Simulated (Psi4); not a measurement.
**BP86/def2-SV(P) (core potential, sweep point 1) run of PbTe (SMILES [Te][Pb])**

Aim: the vertical ionisation energy of PbTe at BP86/def2-SV(P) (core potential, sweep point 1), from 2 runs. Input form: a Python script.

The calculation is run with Psi4 1.11.

### 1 Starting point

PbTe has 2 atoms, charge 0, and is taken as a singlet. SMILES: `[Te][Pb]`. Geometry: relaxed at PBE0-D4/def2-TZVP.

Bond lengths: Te1–Pb2 2.590 Å.

### 2 A single-point energy at BP86/def2-SV(P) (core potential, sweep point 1)

run.py

```python
import psi4

psi4.set_memory(1600000000)
psi4.set_num_threads(1)
psi4.set_output_file('psi4.out', False)

geom = psi4.geometry("""
0 1
Te     0.000000     0.000000    -0.008980
Pb     0.000000     0.000000     2.580890
units angstrom
symmetry c1
""")

options = {'basis': 'def2-SV(P)', 'puream': True, 'scf_type': 'pk', 'dft_radial_points': 99, 'dft_spherical_points': 590}
psi4.set_options(options)

energy_value, wavefunction = psi4.energy("bp86", return_wfn=True)
print(f'total energy {energy_value:.8f} hartree = {energy_value * 27.211386:.5f} eV')
```

On the command line:

```bash
$ python run.py
```

psi4.out:

```text
[...]
    !!!  WARNING: ECP capability is in beta. Please check occupations closely.  !!!
[...]
  Running in c1 symmetry.
[...]
  Nuclear repulsion =  107.884012415202307
[...]
  Multiplicity = 1
[...]
  Nalpha       = 23
  Nbeta        = 23
[...]
    Number of basis functions: 52
[...]
   @RKS iter   1:  -460.86098466239901   -2.84539e+00   1.28270e-02 ADIIS/DIIS
[...]
   @RKS iter  11:  -461.23291880167909   -2.83883e-08   7.79191e-08 DIIS
[...]
    Orbital Energies [Eh]
    ---------------------
    Doubly Occupied:
       1A     -6.020828     2A     -5.339790     3A     -4.194338
       4A     -4.192429     5A     -4.192429     6A     -3.212181
       7A     -3.212181     8A     -3.206020     9A     -1.477544
      10A     -1.475617    11A     -1.475617    12A     -1.473598
      13A     -1.473597    14A     -0.795431    15A     -0.795002
      16A     -0.795001    17A     -0.790521    18A     -0.790521
      19A     -0.558534    20A     -0.438258    21A     -0.222405
      22A     -0.209110    23A     -0.209110
[...]
  @RKS Final Energy:  -461.23291880167909
   => Energetics <=
    Nuclear Repulsion Energy =            107.8840124152023066
    One-Electron Energy =               -1019.1907697538179036
    Two-Electron Energy =                 487.1820749212135411
    DFT Exchange-Correlation Energy =     -37.1082363842770064
    Empirical Dispersion Energy =           0.0000000000000000
    VV10 Nonlocal Energy =                  0.0000000000000000
    Total Energy =                       -461.2329188016790908
[...]
 Multipole Moments:
 ------------------------------------------------------------------------------------
     Multipole            Electronic (a.u.)      Nuclear  (a.u.)        Total (a.u.)
 ------------------------------------------------------------------------------------
 L = 1.  Multiply by 2.5417464519 to convert [e a0] to [Debye]
 Dipole X            :          0.0000007            0.0000000            0.0000007
 Dipole Y            :          0.0000037            0.0000000            0.0000037
 Dipole Z            :         31.9845618          -30.9032290            1.0813328
 Magnitude           :                                                    1.0813328
[...]
```

Standard output:

```text
total energy -461.23291880 hartree = -12550.78699 eV
```

Run time: 5.4 s. Hardware: 1 thread of Intel Xeon at 2.70GHz, shared host; peak memory 0.35 GiB.

### 3 The doublet cation, same level

run.py

```python
import psi4

psi4.set_memory(1600000000)
psi4.set_num_threads(1)
psi4.core.set_output_file('pbte.out', False)

mol = psi4.geometry("""
1 2
Te     0.000000     0.000000    -0.008980
Pb     0.000000     0.000000     2.580890
symmetry c1
""")

options = {'reference': 'uks', 'puream': True, 'scf_type': 'pk', 'dft_radial_points': 99, 'dft_spherical_points': 590, 'maxiter': 100}
psi4.set_options(options)

energy_value, wavefunction = psi4.energy('bp86/def2-SV(P)', molecule=mol, return_wfn=True)
print(f'total energy {energy_value:.8f} hartree = {energy_value * 27.211386:.5f} eV')
```

On the command line:

```bash
$ python run.py
```

pbte.out:

```text
[...]
    !!!  WARNING: ECP capability is in beta. Please check occupations closely.  !!!
[...]
  Running in c1 symmetry.
[...]
  Nuclear repulsion =  107.884012415202307
[...]
  Multiplicity = 2
[...]
  Nalpha       = 23
  Nbeta        = 22
[...]
    Number of basis functions: 52
[...]
   @UKS iter   1:  -460.76385699284475   -2.74826e+00   8.90879e-03 DIIS/ADIIS
[...]
   @UKS iter  11:  -460.91980273099296   -2.69278e-08   9.71193e-07 DIIS
[...]
   @S^2 Observed:                7.534442306E-01
[...]
    Orbital Energies [Eh]
    ---------------------
    Alpha Occupied:
       1A     -6.263866     2A     -5.566984     3A     -4.445279
       4A     -4.433641     5A     -4.429758     6A     -3.443188
       7A     -3.437814     8A     -3.432307     9A     -1.727171
      10A     -1.724729    11A     -1.720841    12A     -1.711983
      13A     -1.711482    14A     -1.026242    15A     -1.024115
      16A     -1.021262    17A     -1.020957    18A     -1.015629
      19A     -0.802341    20A     -0.663290    21A     -0.456609
      22A     -0.441313    23A     -0.428173
    Alpha Virtual:
      24A     -0.333304    25A     -0.320440    26A     -0.217952
[...]
  @UKS Final Energy:  -460.91980273099296
   => Energetics <=
    Nuclear Repulsion Energy =            107.8840124152023066
    One-Electron Energy =               -1008.4432263395830205
    Two-Electron Energy =                 476.5348004034919427
    DFT Exchange-Correlation Energy =     -36.8953892101041276
    Empirical Dispersion Energy =           0.0000000000000000
    VV10 Nonlocal Energy =                  0.0000000000000000
    Total Energy =                       -460.9198027309929557
[...]
 Multipole Moments:
 ------------------------------------------------------------------------------------
     Multipole            Electronic (a.u.)      Nuclear  (a.u.)        Total (a.u.)
 ------------------------------------------------------------------------------------
 L = 1.  Multiply by 2.5417464519 to convert [e a0] to [Debye]
 Dipole X            :          0.0000002            0.0000000            0.0000002
 Dipole Y            :          0.0000020            0.0000000            0.0000020
 Dipole Z            :         31.3993294          -30.9032290            0.4961004
 Magnitude           :                                                    0.4961004
[...]
```

On the terminal:

```text
total energy -460.91980273 hartree = -12542.26667 eV
```

Run time: 6.6 s. Hardware: 1 thread of Intel Xeon at 2.70GHz, shared host; peak memory 0.35 GiB.

### 4 What came out

Level: BP86/def2-SV(P) (core potential, sweep point 1).

| quantity | value |
| --- | --- |
| singlet PbTe: total energy | -461.23292 Eh |
| singlet PbTe: dipole moment | 2.75 D |
| singlet PbTe: HOMO energy | -5.69 eV |
| singlet PbTe: LUMO energy | -3.24 eV |
| singlet PbTe: HOMO–LUMO gap | 2.45 eV |
| doublet cation: total energy | -460.91980 Eh |
| doublet cation: HOMO energy (highest over α and β) | -11.40 eV |
| doublet cation: LUMO energy (lowest over α and β) | -11.35 eV |
| doublet cation: ⟨S²⟩ | 0.753 |
| vertical ionisation energy (to the doublet cation) | 8.520 eV |

Removing an electron at fixed nuclei costs 8.52 eV (822 kJ/mol). The negative HOMO energy of the first species, 5.69 eV, lies 2.83 eV below that difference.
